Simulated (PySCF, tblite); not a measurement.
**C₄H₁₀N₂SeSi: geometry, infrared bands and NMR shifts**

Aim: predict the infrared bands and NMR shifts of C₄H₁₀N₂SeSi (`CCC[Si@@](N)([SeH])C#N`).

Computed with tblite 0.8.0 and PySCF 2.14.0, with density-fitted response routines of our own, on a single molecule in the gas phase. Atoms are numbered from 0 throughout.

**1. Starting geometry**

18 atoms, charge 0, multiplicity 1; geometry from: force field or distance geometry start.

Bonds of the start (Å): C0–C1 1.52, C1–C2 1.48, C2–Si3 1.88, Si3–N4 1.76, Si3–Se5 2.29, Si3–C6 1.84, C6–N7 1.17, C0–H8 1.11, C0–H9 1.09, C0–H10 1.10, C1–H11 1.13, C1–H12 1.12, C2–H13 1.11, C2–H14 1.10, N4–H15 1.03, N4–H16 1.04, Se5–H17 1.53.

**2. Geometry optimisation with GFN2-xTB**

The job: settings as JSON, then the geometry in Å.

```
{"job": {"kind": "relax", "xc": "GFN2-xTB", "basis": "xTB"}, "charge": 0, "multiplicity": 1}
C      2.659600    -0.191200    -0.292200
C      1.226700    -0.434200     0.151600
C      0.257800     0.573500    -0.342500
Si    -1.422600     0.060200     0.336900
N     -2.711700     1.120400    -0.212400
Se    -1.750700    -2.095500    -0.365700
C     -1.234700     0.099500     2.166000
N     -1.094900     0.141300     3.330500
H      3.238400     0.213900     0.558300
H      2.678700     0.448700    -1.175000
H      3.085800    -1.171800    -0.543900
H      0.860600    -1.434400    -0.231200
H      1.167000    -0.462100     1.268100
H      0.190600     0.483500    -1.446600
H      0.446500     1.621300    -0.084500
H     -2.943500     0.953800    -1.197100
H     -2.422700     2.114000    -0.114200
H     -2.239600    -2.034500    -1.817800
```

Launch:

```
> OMP_NUM_THREADS=1 python probes_run.py task.json out
```

The driver reads the jobs from task.json and runs them one after another.

**Question.** This job is followed by: GFN2-xTB harmonic vibrations, gas phase; GIAO PBE0/pcSseg-1 NMR shielding, non-relativistic, gas phase. Predict these results of the whole session: strongest single infrared mode (GFN2-xTB); zero-point energy (GFN2-xTB); 13C shifts against TMS (PBE0/pcSseg-1); 1H shifts against TMS (PBE0/pcSseg-1, means over atoms taken as alike); 29Si shifts against TMS (PBE0/pcSseg-1); 15N shifts against NH3 (PBE0/pcSseg-1); 77Se shifts against Me2Se (PBE0/pcSseg-1).

The runs gave:

```
                                                              quantity                                         value
                             strongest single infrared mode (GFN2-xTB)                         2089 cm⁻¹, 354 km/mol
                                          zero-point energy (GFN2-xTB)                                 84.4 kcal/mol
                                13C shifts against TMS (PBE0/pcSseg-1)                   125.7, 25.6, 21.0, 20.2 ppm
1H shifts against TMS (PBE0/pcSseg-1, means over atoms taken as alike)  1.68, 1.54, 1.17, 1.13, 1.04, 0.66, 0.42 ppm
                               29Si shifts against TMS (PBE0/pcSseg-1)                                     -13.4 ppm
                                15N shifts against NH3 (PBE0/pcSseg-1)                               356.7, 36.3 ppm
                             77Se shifts against Me2Se (PBE0/pcSseg-1)                                      -374 ppm
```

In words: The optimisation took 118 steps and gained 0.761 eV; among the close pairs (by a distance rule), Se5–H17 changed most, from 1.533 to 1.435 Å. No mode is imaginary among the 48: a minimum at this level. The strongest single mode, at 2089 cm⁻¹, moves mainly H17. GFN2-xTB is a fitted tight-binding method: band positions and strengths are rough. Its intensities can rank the bands wrongly. The most deshielded carbon is C6 (nitrile carbon), at 125.7 ppm: this is the usual window of a C≡N carbon, which has no attached hydrogen. Spin-orbit coupling is left out, which matters for shieldings and couplings at and beside the heavy atoms.

Wall-clock times with 18 atoms in the input: PBE0/pcSseg-1 NMR shielding in PySCF, 44 s, on one thread of Arm Neoverse V2. The hosts were shared with other jobs.
